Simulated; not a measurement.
# C₇H₉F₃O₃: geometry

Aim: geometry, for C₇H₉F₃O₃, with the cost of each level.

Method: the levels named in each step.

## 1. The starting structure

Bond lengths (14 of 21 bonds, heavy atoms first): C1–C2 1.529 Å, C2–C3 1.535 Å, C2–C4 1.534 Å, C2–C5 1.509 Å, C5–O6 1.183 Å, C5–O7 1.419 Å, O7–C8 1.332 Å, C8–O9 1.184 Å, C8–C10 1.567 Å, C10–F11 1.339 Å, C10–F12 1.339 Å, C10–F13 1.327 Å, C1–H14 1.087 Å, C1–H15 1.087 Å. Angles (14 of 37 angles, heavy atoms first): C1–C2–C3 110.4°, C1–C2–C4 110.6°, C1–C2–C5 108.6°, C3–C2–C4 110.2°, C3–C2–C5 108.2°, C4–C2–C5 108.7°, C2–C5–O6 128.8°, C2–C5–O7 109.1°, O6–C5–O7 122.1°, C5–O7–C8 123.1°, O7–C8–O9 130.1°, O7–C8–C10 106.6°, O9–C8–C10 123.3°, C8–C10–F11 110.7°.

Structure file:

```xyz
22

C    -3.7688   -0.0506    0.7987
C    -2.5006    0.0849   -0.0440
C    -2.4081    1.4916   -0.6504
C    -2.4748   -0.9743   -1.1535
C    -1.3038   -0.1230    0.8511
O    -1.2768   -0.3468    2.0122
O    -0.1208   -0.0215    0.0745
C     1.1006   -0.0377    0.6052
O     1.4382   -0.0645    1.7400
C     2.1107    0.0011   -0.5925
F     1.9783   -1.0888   -1.3585
F     1.8867    1.0635   -1.3759
F     3.3699    0.0592   -0.1765
H    -3.7784    0.6885    1.5953
H    -3.8238   -1.0370    1.2516
H    -4.6450    0.0973    0.1735
H    -3.2807    1.6720   -1.2728
H    -1.5170    1.5933   -1.2641
H    -2.3827    2.2455    0.1334
H    -3.3408   -0.8413   -1.7967
H    -2.5108   -1.9748   -0.7284
H    -1.5766   -0.8822   -1.7580
```

## 2. A rough first relaxation, PBE-D4/def2-SVP

File input.yaml:

```yaml
crystal:
  periodic: [false, false, false]
  atoms:
    - { symbol: C, position_ang: [-3.76884, -0.05062, 0.79866] }
    - { symbol: C, position_ang: [-2.50055, 0.08491, -0.04398] }
    - { symbol: C, position_ang: [-2.40809, 1.49163, -0.65036] }
    - { symbol: C, position_ang: [-2.47476, -0.97429, -1.15351] }
    - { symbol: C, position_ang: [-1.30383, -0.12298, 0.85113] }
    - { symbol: O, position_ang: [-1.27675, -0.34685, 2.01215] }
    - { symbol: O, position_ang: [-0.12077, -0.02148, 0.07447] }
    - { symbol: C, position_ang: [1.10062, -0.03775, 0.60518] }
    - { symbol: O, position_ang: [1.43824, -0.06452, 1.74004] }
    - { symbol: C, position_ang: [2.11075, 0.00109, -0.59253] }
    - { symbol: F, position_ang: [1.97829, -1.08884, -1.35851] }
    - { symbol: F, position_ang: [1.88674, 1.0635, -1.3759] }
    - { symbol: F, position_ang: [3.36995, 0.05921, -0.17647] }
    - { symbol: H, position_ang: [-3.77843, 0.68854, 1.59527] }
    - { symbol: H, position_ang: [-3.8238, -1.03695, 1.2516] }
    - { symbol: H, position_ang: [-4.64503, 0.09726, 0.17352] }
    - { symbol: H, position_ang: [-3.28071, 1.67195, -1.27275] }
    - { symbol: H, position_ang: [-1.51701, 1.59326, -1.26413] }
    - { symbol: H, position_ang: [-2.38266, 2.24548, 0.13343] }
    - { symbol: H, position_ang: [-3.34084, -0.84134, -1.79667] }
    - { symbol: H, position_ang: [-2.51084, -1.97476, -0.72841] }
    - { symbol: H, position_ang: [-1.57664, -0.88218, -1.75805] }
basis:
  gaussian: { orbitals: def2-SVP }
hamiltonian:
  xc: pbe
  dispersion: d4
relax:
  f_tol: 0.03
  max_steps: 200
```

Command:

```bash
dft run input.yaml --threads 8 --pin off --max-ram 22528MiB --backend cpu --events-out ev --progress --plain --runs-dir out
```

Log, shortened:

```text
Warning: RAYON_NUM_THREADS=8 ignored (pool sized by the plan → 8); use --threads N
[...]
Functional definition: PBE
[...]
2501 factors; their error is unknown
[...]
mean field -21658.33769555 eV, -795.9292297630 hartree, gradient 1.5e-5 eV, S^2 0.000000; 0 other end points of the search recorded, 0 dependent functions left out
[...]
reference -21658.33773168 eV, -795.9292310907 hartree; 51, 51 occupied and 176, 176 virtual orbitals, 2501 factors
relax step   1: F+E_penalty+E_count = -21658.92221963 eV  Δ(F+E_penalty+E_count) = +0.000e0 eV  max|allowed force component| = 1.524e0 eV/Å  Δτ_max = 0.0000 Å  (33 SCF iters, accepted)
[...]
relax step   6: F+E_penalty+E_count = -21659.07646707 eV  Δ(F+E_penalty+E_count) = -5.398e-4 eV  max|allowed force component| = 1.041e-1 eV/Å  Δτ_max = 0.0407 Å  (33 SCF iters, accepted)
[...]
relax step  11: F+E_penalty+E_count = -21659.08049876 eV  Δ(F+E_penalty+E_count) = -8.771e-4 eV  max|allowed force component| = 6.063e-2 eV/Å  Δτ_max = 0.0403 Å  (34 SCF iters, accepted)
[...]
relax step  16: F+E_penalty+E_count = -21659.08313034 eV  Δ(F+E_penalty+E_count) = -4.959e-4 eV  max|allowed force component| = 3.837e-2 eV/Å  Δτ_max = 0.0132 Å  (35 SCF iters, accepted)
[...]
relax step  21: F+E_penalty+E_count = -21659.08395101 eV  Δ(F+E_penalty+E_count) = -1.170e-4 eV  max|allowed force component| = 1.087e-2 eV/Å  Δτ_max = 0.0329 Å  (34 SCF iters, accepted)
[...]
Atom 5 at    -1.237950    -0.631449     1.934780 Å, force     0.000190     0.000110    -0.000673 eV/Å
Atom 6 at    -0.109359    -0.124359    -0.002821 Å, force     0.006247     0.001925     0.000953 eV/Å
Atom 7 at     1.105137     0.176209     0.541185 Å, force     0.003696     0.007181     0.006751 eV/Å
Atom 8 at     1.336949     0.602582     1.638451 Å, force    -0.003603    -0.009260    -0.016181 eV/Å
Atom 9 at     2.180711    -0.061737    -0.553815 Å, force    -0.003299    -0.005700    -0.012199 eV/Å
Atom 10 at     2.141507    -1.339160    -0.984184 Å, force     0.002001     0.023121     0.008899 eV/Å
Atom 11 at     1.948001     0.749516    -1.609693 Å, force     0.008458    -0.016013     0.019850 eV/Å
Atom 12 at     3.398790     0.196909    -0.069958 Å, force    -0.011327    -0.000418    -0.009911 eV/Å
Atom 13 at    -3.726720     0.608522     1.693705 Å, force     0.000010    -0.000634    -0.000834 eV/Å
Atom 14 at    -3.846987    -1.114897     1.237480 Å, force     0.000058     0.000876    -0.000454 eV/Å
Atom 15 at    -4.668621     0.133366     0.239131 Å, force     0.000399    -0.000187     0.000289 eV/Å
Atom 16 at    -3.272215     1.760581    -1.181940 Å, force     0.000339    -0.000068     0.000466 eV/Å
Atom 17 at    -1.482697     1.621051    -1.216376 Å, force    -0.000361    -0.000051     0.000507 eV/Å
Atom 18 at    -2.312771     2.233835     0.256319 Å, force     0.000023    -0.000521    -0.000563 eV/Å
Atom 19 at    -3.455322    -0.705734    -1.861777 Å, force     0.000492    -0.000434     0.000297 eV/Å
Atom 20 at    -2.654781    -1.978355    -0.884902 Å, force    -0.000014     0.001148    -0.000500 eV/Å
Atom 21 at    -1.664458    -0.850990    -1.873529 Å, force    -0.001131     0.000153     0.000864 eV/Å
Dipole moment:    -0.572276     0.055084    -0.469065 e Å
```

Wall time 85 s (8 threads of AMD EPYC 7R43 (Zen 3), shared host); peak memory 0.45 GiB.

The steps of the relaxation:

| step | energy from step 1 (eV) | largest force component (eV/Å) |
| --- | --- | --- |
| 1 | 0.0000 | 1.5240 |
| 2 | -0.1381 | 0.6832 |
| 3 | -0.1525 | 0.2384 |
| 4 | -0.1531 | 0.1539 |
| 5 | -0.1537 | 0.1358 |
| 6 | -0.1542 | 0.1041 |
| 7 | -0.1554 | 0.0567 |
| 8 | -0.1561 | 0.0749 |
| 9 | -0.1568 | 0.2222 |
| 10 | -0.1574 | 0.1187 |
| 11 | -0.1583 | 0.0606 |
| 12 | -0.1590 | 0.2073 |
| 13 | -0.1595 | 0.0819 |
| 14 | -0.1601 | 0.0311 |
| 15 | -0.1604 | 0.1757 |
| 16 | -0.1609 | 0.0384 |
| 17 | -0.1611 | 0.0253 |
| 18 | -0.1613 | 0.0978 |
| 19 | -0.1615 | 0.0386 |
| 20 | -0.1616 | 0.0112 |
| 21 | -0.1617 | 0.0109 |
| 22 | -0.1615 | 0.1183 |
| 23 | -0.1618 | 0.0231 |

Step 1 is the start. Step 22 was tried and not accepted.

Before: Bond lengths (14 of 21 bonds, heavy atoms first): C1–C2 1.529 Å, C2–C3 1.535 Å, C2–C4 1.534 Å, C2–C5 1.509 Å, C5–O6 1.183 Å, C5–O7 1.419 Å, O7–C8 1.332 Å, C8–O9 1.184 Å, C8–C10 1.567 Å, C10–F11 1.339 Å, C10–F12 1.339 Å, C10–F13 1.327 Å, C1–H14 1.087 Å, C1–H15 1.087 Å. Angles (14 of 37 angles, heavy atoms first): C1–C2–C3 110.4°, C1–C2–C4 110.6°, C1–C2–C5 108.6°, C3–C2–C4 110.2°, C3–C2–C5 108.2°, C4–C2–C5 108.7°, C2–C5–O6 128.8°, C2–C5–O7 109.1°, O6–C5–O7 122.1°, C5–O7–C8 123.1°, O7–C8–O9 130.1°, O7–C8–C10 106.6°, O9–C8–C10 123.3°, C8–C10–F11 110.7°.

After: Bond lengths (14 of 21 bonds, heavy atoms first): C1–C2 1.535 Å, C2–C3 1.545 Å, C2–C4 1.547 Å, C2–C5 1.525 Å, C5–O6 1.198 Å, C5–O7 1.428 Å, O7–C8 1.364 Å, C8–O9 1.200 Å, C8–C10 1.553 Å, C10–F11 1.349 Å, C10–F12 1.352 Å, C10–F13 1.336 Å, C1–H14 1.108 Å, C1–H15 1.107 Å. Angles (14 of 37 angles, heavy atoms first): C1–C2–C3 110.8°, C1–C2–C4 110.6°, C1–C2–C5 108.3°, C3–C2–C4 109.9°, C3–C2–C5 108.6°, C4–C2–C5 108.5°, C2–C5–O6 128.6°, C2–C5–O7 109.4°, O6–C5–O7 121.9°, C5–O7–C8 122.2°, O7–C8–O9 127.9°, O7–C8–C10 107.6°, O9–C8–C10 124.4°, C8–C10–F11 110.5°.

(Part 1 of 2 ends here.)
